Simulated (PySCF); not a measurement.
**ZnNH2Cl (SMILES [NH2][Zn][Cl]) at 5 levels**

We compute a comparison of 5 runs (PBE0/def2-SVP, SVWN5/def2-SVP, B3LYP/6-31G*, CCSD/def2-TZVP, CCSD(T)/6-31G) of ZnNH2Cl. 

Program for the calculation: PySCF 2.14.0.

**1. The system as given**

The species is ZnNH2Cl (5 atoms), meant as a singlet with charge 0. As SMILES, `[NH2][Zn][Cl]`. The shape is that of a PBE0-D4/def2-TZVP optimisation.

Bond lengths: N1–Zn2 1.813 Å, Zn2–Cl3 2.093 Å, N1–H4 1.011 Å, N1–H5 1.011 Å. Angles: N1–Zn2–Cl3 175.4°, Zn2–N1–H4 115.8°, Zn2–N1–H5 115.8°, H4–N1–H5 107.8°.

**2. Energy and forces at PBE0/def2-SVP (run 1)**

Input file geometry.xyz:

```xyz
5

N     -0.451600     0.758700    -0.381600
Zn     0.607000    -0.573400     0.244100
Cl     1.962100    -2.022300     0.911400
H     -1.081100     0.504400    -1.130800
H     -0.986600     1.258800     0.315400
```

Input file input.py:

```python
import pyscf.grad
from pyscf import gto, dft

molecule = gto.M(
    atom='geometry.xyz',
    max_memory=1860,
    charge=0,
    verbose=3,
    basis='def2-svp',
)

mf = dft.RKS(molecule, xc='pbe0')
mf.grids.level = 5
mf.conv_tol = 1e-10
mf.kernel()
if not mf.converged:
    mf = mf.newton().run(mf.mo_coeff, mf.mo_occ)

etot = mf.e_tot
print('E(%s) = %.9f' % ('PBE0', etot))
grad = mf.Gradients().kernel()
dip = mf.dip_moment()
pop, q = mf.mulliken_pop()
```

Command:

```bash
$ OMP_NUM_THREADS=1 python input.py
```

The log of the run:

```text
converged SCF energy = -2294.69867831189
[... 9 lines left out ...]
Dipole moment(X, Y, Z, Debye): -2.30719,  0.89197, -0.31467
[... 79 lines left out ...]
charge of    4H =      0.12566
```

It took 21 s on 1 thread of Intel Xeon at 2.70GHz, shared host; peak memory 0.71 GiB.

**3. Energy and gradient at SVWN5/def2-SVP (run 2)**

Input file job.py:

```python
from pyscf import gto, dft

mol = gto.Mole()
mol.atom = '''
N     -0.451600     0.758700    -0.381600
Zn     0.607000    -0.573400     0.244100
Cl     1.962100    -2.022300     0.911400
H     -1.081100     0.504400    -1.130800
H     -0.986600     1.258800     0.315400
'''
mol.basis = 'def2-svp'
mol.spin = 0
mol.max_memory = 1860
mol.verbose = 4
mol.build()

mf = dft.RKS(mol)
mf.xc = 'svwn'
mf.conv_tol = 1e-10
mf.grids.level = 5
mf.kernel()
if not mf.converged:
    mf = mf.newton().run(mf.mo_coeff, mf.mo_occ)

etot = mf.e_tot
print(f'total energy: {etot:.8f} hartree')
grad = mf.nuc_grad_method().kernel()
dip = mf.dip_moment()
pop, q = mf.mulliken_pop()
```

Command:

```bash
$ OMP_NUM_THREADS=1 python job.py
```

The log of the run:

```text
PySCF version 2.14.0

[... 77 lines left out ...]
converged SCF energy = -2290.32815838481
total energy: -2290.32815838 hartree
[... 12 lines left out ...]
Dipole moment(X, Y, Z, Debye): -2.26869,  0.91040, -0.32679
[... 79 lines left out ...]
charge of    4H =      0.13952
```

Wall time 16 s (1 thread of Intel Xeon at 2.70GHz, shared host); peak memory 0.4 GiB.

**4. Energy and gradient at B3LYP/6-31G(d) (Cartesian functions) (run 3)**

Input file job.py:

```python
from pyscf import gto, dft

system = gto.Mole()
system.atom = '''
N     -0.853400     1.433735    -0.721119
Zn     1.147064    -1.083569     0.461282
Cl     3.707832    -3.821593     1.722296
H     -2.042983     0.953178    -2.136902
H     -1.864404     2.378787     0.596020
'''
system.verbose = 4
system.basis = '6-31g*'
system.max_memory = 1860
system.cart = True
system.charge = 0
system.unit = 'bohr'
system.build()

mf = dft.RKS(system)
mf.xc = 'b3lyp'
mf.grids.level = 5
mf.conv_tol = 1e-10
mf.kernel()
if not mf.converged:
    mf = mf.newton().run(mf.mo_coeff, mf.mo_occ)

energy = mf.e_tot
print('E(%s) = %.9f' % ('B3LYP', energy))
grad = mf.nuc_grad_method().kernel()
dip = mf.dip_moment()
pop, q = mf.mulliken_pop()
```

Command:

```bash
$ OMP_NUM_THREADS=1 python job.py
```

The log of the run:

```text
PySCF version 2.14.0

[... 76 lines left out ...]
converged SCF energy = -2295.33284996706
[... 13 lines left out ...]
Dipole moment(X, Y, Z, Debye): -2.53037,  1.20801, -0.46494
[... 83 lines left out ...]
charge of    4H =      0.32871
```

Wall time 35 s (1 thread of Intel Xeon at 2.70GHz, shared host); peak memory 0.75 GiB.

Run 4 isn't shown in full; the table further down has it.

**5. The energy at CCSD(T)/6-31G (run 5)**

Input file job.py:

```python
from pyscf import gto, scf, cc

mol = gto.M(
    atom=[
    ('N', (-0.451600, 0.758700, -0.381600)),
    ('Zn', (0.607000, -0.573400, 0.244100)),
    ('Cl', (1.962100, -2.022300, 0.911400)),
    ('H', (-1.081100, 0.504400, -1.130800)),
    ('H', (-0.986600, 1.258800, 0.315400)),
],
    charge=0,
    basis='6-31g',
    spin=0,
    verbose=4,
    max_memory=1860,
)

calc0 = scf.RHF(mol)
calc0.conv_tol = 1e-10
calc0.kernel()
if not calc0.converged:
    calc0 = calc0.newton().run(calc0.mo_coeff, calc0.mo_occ)

mycc = cc.CCSD(calc0, frozen=11)
mycc.kernel()
e_t = mycc.ccsd_t()
energy = mycc.e_tot + e_t
print('E(%s) = %.9f' % ('CCSD(T)', energy))
calc0.analyze()
```

Command:

```bash
$ OMP_NUM_THREADS=1 python job.py
```

The log of the run:

```text
PySCF version 2.14.0

[... 97 lines left out ...]
Two-electron Energy =                 1131.375535835950586
[... 12 lines left out ...]
MO #9   energy= -7.99272286823972  occ= 2
[... 10 lines left out ...]
MO #20  energy= -0.826387660347638 occ= 2
[... 10 lines left out ...]
MO #31  energy= 0.0967291240775747 occ= 0
[... 10 lines left out ...]
MO #42  energy= 0.889178107979708  occ= 0
[... 10 lines left out ...]
MO #53  energy= 2.67906311010197   occ= 0
[... 61 lines left out ...]
Dipole moment(X, Y, Z, Debye): -3.08728,  1.11999, -0.38267
```

Run time: 6.9 s. Hardware: 1 thread of Intel Xeon at 2.70GHz, shared host; peak memory 0.16 GiB.

**6. All runs side by side**

```
run                               level  Cartesian functions      task   energy (Eh)  dipole moment (D) of the reference  HOMO energy (eV)  LUMO energy (eV)  wall time
  1                       PBE0/def2-SVP                   no  gradient  -2294.698678                                2.49             -6.89             -0.60       21 s
  2                      SVWN5/def2-SVP                   no  gradient  -2290.328158                                2.47             -5.55             -1.55       16 s
  3  B3LYP/6-31G* (Cartesian functions)                  yes  gradient  -2295.332850                                2.84             -6.81             -1.00       35 s
  4                      CCSD/def2-TZVP                   no    energy  -2294.030560                                2.37            -10.69              1.65    2.1 min
  5                       CCSD(T)/6-31G                   no    energy  -2293.012929                                3.31            -10.59              1.65      6.9 s
```

**7. Summary of results**

| quantity | value |
| --- | --- |
| run 5: total energy | -2293.01293 Eh |
| run 5: dipole moment (Hartree–Fock density) | 3.31 D |
| run 5: HOMO energy (Hartree–Fock orbitals) | -10.59 eV |
| run 5: LUMO energy (Hartree–Fock orbitals) | 1.65 eV |
| run 5: HOMO–LUMO gap (Hartree–Fock orbitals) | 12.25 eV |
| run 5: correlation energy (11 core orbitals frozen) | -398.4 mEh |
| run 5: (T) correction | -8.47 mEh |
| run 5: T1 diagnostic | 0.014 |

Over runs 1, 2, 3 the dipole moment (its size) runs from 2.47 D (SVWN5/def2-SVP) to 2.84 D (B3LYP/6-31G*). The two ends differ in method and basis. Over runs 1, 2, 3 the HOMO–LUMO gap runs from 4.01 eV (SVWN5/def2-SVP) to 6.28 eV (PBE0/def2-SVP). Totals of different functionals can't be ranked against each other. All runs together took 3.4 min, the longest 2.1 min.
